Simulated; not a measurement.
# LiI (Lithium Iodide): MP2/def2-TZVPPD (core potential)

Aim: the electronic atomisation energy of LiI (Lithium Iodide) at MP2/def2-TZVPPD (core potential), from 3 runs. 

The results are computed with an electronic-structure code.

32 further runs of the same task are left out: 32 set aside as unsound or not needed.

### 1 The system as given

The species is LiI (2 atoms), meant as a singlet with charge 0. As SMILES, `[Li][I]`. Geometry: the measured bond length.

Bond lengths: Li1–I2 2.392 Å.

### 2 A single-point energy at MP2/def2-TZVPPD (core potential)

Input file input.yaml:

```yaml
crystal:
  periodic: [false, false, false]
  atoms:
    - {symbol: Li, position_ang: [0.000000, 0.000000, 0.000000]}
    - {symbol: I, position_ang: [0.000000, 0.000000, 2.391924]}
basis:
  gaussian: {orbitals: def2-TZVPPD.json}
correlation: {method: mp2, frozen_orbitals: {I: 4, Li: 0}}
accuracy: high
```

The basis set def2-TZVPPD is read from a file made from the Basis Set Exchange's data (not shown).

Command:

```console
$ dft run input.yaml --threads 1 --pin off --max-ram 3480MiB --events-out events.jsonl --progress --plain --runs-dir runs
```

The program printed:

```text
Warning: RAYON_NUM_THREADS=1 ignored (pool sized by the plan → 1); use --threads N
Functional definition: HF
  name "HF"
  exchange = exact_x
  correlation = 0
1309 factors; integrals over basis functions are off by at most 3.2e-9 eV
mean field evaluation 1: about -8277.0875 eV, gradient 1.0e1 eV
mean field evaluation 2: about -8277.0892 eV, gradient 1.0e1 eV
mean field evaluation 4: about -8277.5302 eV, gradient 7.3e-1 eV
mean field evaluation 8: about -8277.5325 eV, gradient 1.1e-3 eV
mean field -8277.53251851 eV, -304.1937093421 hartree, gradient 5.2e-8 eV, S^2 0.000000; 0 other end points of the search recorded, 0 dependent functions left out
4 core orbitals not correlated: weight in the atoms' cores, before any rotation towards them, 1.000 or more for the frozen orbitals, at most 0.000 for the correlated occupied ones
reference -8277.53251851 eV, -304.1937093421 hartree; 10, 10 occupied and 67, 67 virtual orbitals, 1309 factors
second order -14.57044884 eV of doubles, -0.00000000 eV of singles
Total energy: -8292.10296735 eV, -304.7291634609 hartree
```

Run time: 2.1 s. Hardware: 1 thread of Arm Neoverse V1, shared host; peak memory 0.15 GiB.

### 3 The I atom at the same level

Input file in.yaml:

```yaml
basis:
  gaussian:
    orbitals: def2-TZVPPD.json
crystal:
  periodic: [false, false, false]
  atoms:
    - {symbol: I, position_ang: [0.000000, 0.000000, 0.000000]}
correlation:
  method: mp2
  frozen_orbitals: {I: 4}
magnetization:
  spin_polarized: true
  initial_magnetization: 1
total_charge: 0
accuracy: high
```

The basis set def2-TZVPPD is read from a file made from the Basis Set Exchange's data (not shown).

Command:

```console
$ dft run in.yaml --threads 1 --pin off --max-ram 3480MiB --events-out events.jsonl --progress --plain --runs-dir runs
```

The program printed:

```text
Warning: RAYON_NUM_THREADS=1 ignored (pool sized by the plan → 1); use --threads N
[... 4 set-up lines as earlier in the session ...]
586 factors; integrals over basis functions are off by at most 2.8e-9 eV
mean field evaluation 1: about -8072.3087 eV, gradient 4.7e0 eV
mean field evaluation 2: about -8072.3095 eV, gradient 4.7e0 eV
mean field evaluation 4: about -8072.4874 eV, gradient 4.6e-1 eV
mean field evaluation 8: about -8072.4925 eV, gradient 5.6e-3 eV
mean field evaluation 16: about -8072.4925 eV, gradient 1.3e-8 eV
mean field evaluation 32: about -8072.4887 eV, gradient 5.8e-1 eV
mean field -8072.49252443 eV, -296.6586285410 hartree, gradient 1.3e-8 eV, S^2 0.759794; 3 other end points of the search recorded, 0 dependent functions left out
4 core orbitals not correlated: weight in the atoms' cores, before any rotation towards them, 1.000 or more for the frozen orbitals, at most 0.000 for the correlated occupied ones
reference -8072.49252443 eV, -296.6586285410 hartree; 9, 8 occupied and 46, 47 virtual orbitals, 586 factors
second order -12.74434717 eV of doubles, -0.00000000 eV of singles
Total energy: -8085.23687160 eV, -297.1269746610 hartree
```

Run time: 0.99 s. Hardware: 1 thread of Arm Neoverse V1, shared host; peak memory 0.099 GiB.

### 4 The Li atom

Input file in.yaml:

```yaml
crystal:
  periodic: [false, false, false]
  atoms:
    - symbol: Li
      position_ang: [0.000000, 0.000000, 0.000000]
basis:
  gaussian: {orbitals: def2-TZVPPD.json}
magnetization: {spin_polarized: true, initial_magnetization: 1}
correlation: {method: mp2, frozen_orbitals: {Li: 0}}
accuracy: high
```

The basis set def2-TZVPPD is read from a file made from the Basis Set Exchange's data (not shown).

Command:

```console
$ dft run in.yaml --threads 1 --pin off --max-ram 3480MiB --events-out events.jsonl --progress --plain --runs-dir runs
```

The program printed:

```text
Warning: RAYON_NUM_THREADS=1 ignored (pool sized by the plan → 1); use --threads N
[... 4 set-up lines as earlier in the session ...]
171 factors; integrals over basis functions are off by at most 2.7e-9 eV
mean field evaluation 1: about -202.2336 eV, gradient 6.3e-1 eV
mean field evaluation 2: about -202.2336 eV, gradient 6.3e-1 eV
mean field evaluation 4: about -202.2536 eV, gradient 4.8e-3 eV
mean field evaluation 8: about -202.2534 eV, gradient 2.1e-8 eV
mean field -202.25339634 eV, -7.4326752231 hartree, gradient 1.3e-8 eV, S^2 0.750016; 0 other end points of the search recorded, 0 dependent functions left out
reference -202.25339634 eV, -7.4326752231 hartree; 2, 1 occupied and 20, 21 virtual orbitals, 171 factors
second order -0.84205934 eV of doubles, -0.00000000 eV of singles
Total energy: -203.09545568 eV, -7.4636203331 hartree
```

Run time: 0.06 s. Hardware: 1 thread of Arm Neoverse V1, shared host.

### 5 What came out

At MP2/def2-TZVPPD (core potential), 4 core orbitals frozen:

| quantity | value |
| --- | --- |
| molecule: total energy | -304.72916 Eh |
| molecule: correlation energy (4 core orbitals frozen) | -535.5 mEh |
| I atom: total energy | -297.12697 Eh |
| I atom: correlation energy (4 core orbitals frozen) | -468.3 mEh |
| I atom: ⟨S²⟩ of the reference determinant | 0.760 |
| Li atom: total energy | -7.46362 Eh |
| Li atom: correlation energy | -30.9 mEh |
| Li atom: ⟨S²⟩ of the reference determinant | 0.750 |
| electronic atomisation energy | 3.771 eV |

In words: Taking the molecule apart into free atoms costs 3.77 eV (364 kJ/mol), before zero-point energy and without spin-orbit coupling.
